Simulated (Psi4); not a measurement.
**GeH3S (SMILES [SH][GeH2]): UPBE0/def2-TZVP**

Aim: the energy change on altering one bond length of GeH3S at UPBE0/def2-TZVP, from 2 runs. 

Program for the calculation: Psi4 1.11.

6 further runs of the same task are left out: 3 that didn't finish, 3 set aside as unsound or not needed.

## (1) Starting point

GeH3S has 5 atoms, charge 0, and is taken as a doublet. SMILES: `[SH][GeH2]`. The shape is that of a PBE0-D4/def2-TZVP optimisation. This is one conformer, not always the lowest.

Bond lengths: S1–Ge2 2.220 Å, S1–H3 1.343 Å, Ge2–H4 1.550 Å, Ge2–H5 1.545 Å. Angles: S1–Ge2–H4 109.5°, S1–Ge2–H5 104.6°, Ge2–S1–H3 94.4°, H4–Ge2–H5 110.8°.

## (2) The energy at UPBE0/def2-TZVP

The input, job.json:

```json
{
  "schema_name": "qcschema_input",
  "schema_version": 1,
  "molecule": {
    "schema_name": "qcschema_molecule",
    "schema_version": 2,
    "symbols": ["S", "Ge", "H", "H", "H"],
    "geometry": [2.15164217, -1.51782802, 1.24627438, -0.73604833, 1.28369096, 0.05688076, 0.46525057, -3.3616338, 1.69054899, -2.57777541, 0.03703863, -1.84966393, 0.79103936, 3.41927045, -1.22246383],
    "molecular_charge": 0,
    "molecular_multiplicity": 2,
    "fix_symmetry": "c1"
  },
  "driver": "energy",
  "model": {
    "method": "pbe0",
    "basis": "def2-TZVP"
  },
  "keywords": {
    "reference": "uks",
    "puream": true,
    "e_convergence": 1e-09,
    "d_convergence": 1e-08,
    "scf_type": "pk",
    "dft_radial_points": 99,
    "dft_spherical_points": 590,
    "maxiter": 200,
    "scf_properties": ["WIBERG_LOWDIN_INDICES", "MAYER_INDICES", "LOWDIN_CHARGES"]
  }
}
```

Launch:

```sh
$ psi4 --qcschema job.json -n 1 --memory 1600MB
```

stdout, cut to the lines that bear on the results:

```text
[...]
  Running in c1 symmetry.
[...]
  Nuclear repulsion =  162.595028555742687
[...]
  Multiplicity = 2
[...]
  Nalpha       = 26
  Nbeta        = 25
[...]
    Number of basis functions: 103
[...]
   @UKS iter   1: -2474.72242342579284   -1.53108e+00   3.10222e-02 DIIS/ADIIS
[...]
   @UKS iter  15: -2476.58692714767039   -4.54747e-12   4.81391e-09 DIIS
[...]
   @S^2 Observed:                7.531114785E-01
[...]
    Orbital Energies [Eh]
    ---------------------
    Alpha Occupied:
       1A   -399.112488     2A    -89.030506     3A    -49.929550
       4A    -44.411354     5A    -44.410061     6A    -44.409275
       7A     -8.010458     8A     -6.297976     9A     -5.945975
      10A     -5.944015    11A     -5.940032    12A     -4.455029
      13A     -4.452053    14A     -4.449782    15A     -1.250539
      16A     -1.249372    17A     -1.247671    18A     -1.246573
      19A     -1.245206    20A     -0.758090    21A     -0.558526
      22A     -0.429927    23A     -0.365489    24A     -0.349094
      25A     -0.301504    26A     -0.222835
    Alpha Virtual:
[...]
  @UKS Final Energy: -2476.58692714767039
   => Energetics <=
    Nuclear Repulsion Energy =            162.5950285557426866
    One-Electron Energy =               -3770.8544870443861328
    Two-Electron Energy =                1211.2439501503208703
    DFT Exchange-Correlation Energy =     -79.5714188093481738
    Empirical Dispersion Energy =           0.0000000000000000
    VV10 Nonlocal Energy =                  0.0000000000000000
    Total Energy =                      -2476.5869271476703943
[...]
 Multipole Moments:
 ------------------------------------------------------------------------------------
     Multipole            Electronic (a.u.)      Nuclear  (a.u.)        Total (a.u.)
 ------------------------------------------------------------------------------------
 L = 1.  Multiply by 2.5417464519 to convert [e a0] to [Debye]
 Dipole X            :         -3.8512559            3.4401094           -0.4111466
 Dipole Y            :          4.8282586           -4.8669008           -0.0386422
 Dipole Z            :         -0.4406744            0.4043580           -0.0363163
 Magnitude           :                                                    0.4145523
[...]
```

The result, in JSON:

```text
{
 "driver": "energy",
 "model": {
  "method": "pbe0",
  "basis": "def2-TZVP"
 },
 "success": true,
 "return_result": -2476.5869271476704,
 "properties": {
  "calcinfo_nbasis": 103,
  "calcinfo_nmo": 103,
  "calcinfo_nalpha": 26,
  "calcinfo_nbeta": 25,
  "calcinfo_natom": 5,
  "nuclear_repulsion_energy": 162.5950285557427,
  "return_energy": -2476.5869271476704,
  "scf_one_electron_energy": -3770.854487044386,
  "scf_two_electron_energy": 1211.2439501503209,
  "scf_xc_energy": -79.57141880934817,
  "scf_dipole_moment": [-0.41114658187722686, -0.038642155525143274, -0.03631634604811085],
  "scf_total_energy": -2476.5869271476704,
  "scf_iterations": 15
 }
}
```

Wall time 64 s (1 thread of Intel Xeon at 2.50GHz (Skylake/Cascade Lake), shared host); peak memory 0.7 GiB.

## (3) The distorted shape: energy and gradient at UPBE0/def2-TZVP

The input, calc.in:

```
memory 1.6 GB

molecule m {
  0 2
  S      3.07249626    -0.89450753     2.19953727
  Ge     0.18480577     1.90701145     1.01014365
  H      1.38610466    -2.73831331     2.64381189
  H     -2.57777541     0.03703863    -1.84966393
  H      1.71189345     4.04259094    -0.26920094
  units au
  symmetry c1
  no_reorient
  no_com
}

set globals {
  basis def2-TZVP
  reference uks
  puream true
  e_convergence 1e-09
  d_convergence 1e-08
  scf_type pk
  dft_radial_points 99
  dft_spherical_points 590
  maxiter 200
}

gradient('pbe0')
```

Launch:

```sh
$ psi4 -n 1 calc.in calc.out
```

calc.out, cut to the lines that bear on the results:

```text
[...]
  Running in c1 symmetry.
[...]
  Nuclear repulsion =  158.440950594751826
[...]
  Multiplicity = 2
[...]
  Nalpha       = 26
  Nbeta        = 25
[...]
    Number of basis functions: 103
[...]
   @UKS iter   1: -2474.52790874722041   -1.55558e+00   3.12251e-02 ADIIS/DIIS
[...]
   @UKS iter  17: -2476.52745039106776   -1.45519e-11   7.96613e-09 DIIS
[...]
   @S^2 Observed:                8.044279232E-01
[...]
  @UKS Final Energy: -2476.52745039106776
   => Energetics <=
    Nuclear Repulsion Energy =            158.4409505947518255
    One-Electron Energy =               -3762.0307102397823655
    Two-Electron Energy =                1206.5634914230834056
    DFT Exchange-Correlation Energy =     -79.5011821691207388
    Empirical Dispersion Energy =           0.0000000000000000
    VV10 Nonlocal Energy =                  0.0000000000000000
    Total Energy =                      -2476.5274503910677595
[...]
 Multipole Moments:
 ------------------------------------------------------------------------------------
     Multipole            Electronic (a.u.)      Nuclear  (a.u.)        Total (a.u.)
 ------------------------------------------------------------------------------------
 L = 1.  Multiply by 2.5417464519 to convert [e a0] to [Debye]
 Dipole X            :        -55.6267559           55.5939475           -0.0328084
 Dipole Y            :        -47.9629646           48.0535622            0.0905976
 Dipole Z            :        -67.7795183           68.0421401            0.2626219
 Magnitude           :                                                    0.2797402
[...]
  -Total Gradient:
     Atom            X                  Y                   Z
    ------   -----------------  -----------------  -----------------
       1       -0.002404871644    -0.002884448900     0.003577392054
       2        0.033384302348     0.023507235264     0.019109548772
       3        0.001043807331    -0.001385761053    -0.001159647561
       4       -0.024359149581    -0.016421589988    -0.023835512800
       5       -0.007663391599    -0.002815865328     0.002309765614
[...]
```

Wall time 96 s (1 thread of Intel Xeon at 2.50GHz (Skylake/Cascade Lake), shared host); peak memory 0.69 GiB.

## (4) Outcome

Level: UPBE0/def2-TZVP.

| quantity | value |
| --- | --- |
| first shape: total energy | -2476.58693 Eh |
| first shape: dipole moment | 1.05 D |
| first shape: HOMO energy (highest over α and β) | -6.06 eV |
| first shape: LUMO energy (lowest over α and β) | -2.93 eV |
| first shape: ⟨S²⟩ | 0.753 |
| distorted shape: total energy | -2476.52745 Eh |
| distorted shape: dipole moment | 0.71 D |
| distorted shape: HOMO energy (highest over α and β) | -6.48 eV |
| distorted shape: LUMO energy (lowest over α and β) | -3.44 eV |
| distorted shape: ⟨S²⟩ | 0.804 |
| distorted shape: largest force on an atom | 2.318 eV/Å |
| energy change with the Ge2–H4 bond stretched from 1.550 to 2.325 Å | 1.618 eV |

In words: With the Ge2–H4 bond stretched from 1.550 to 2.325 Å the energy rises by 1.62 eV (156 kJ/mol).
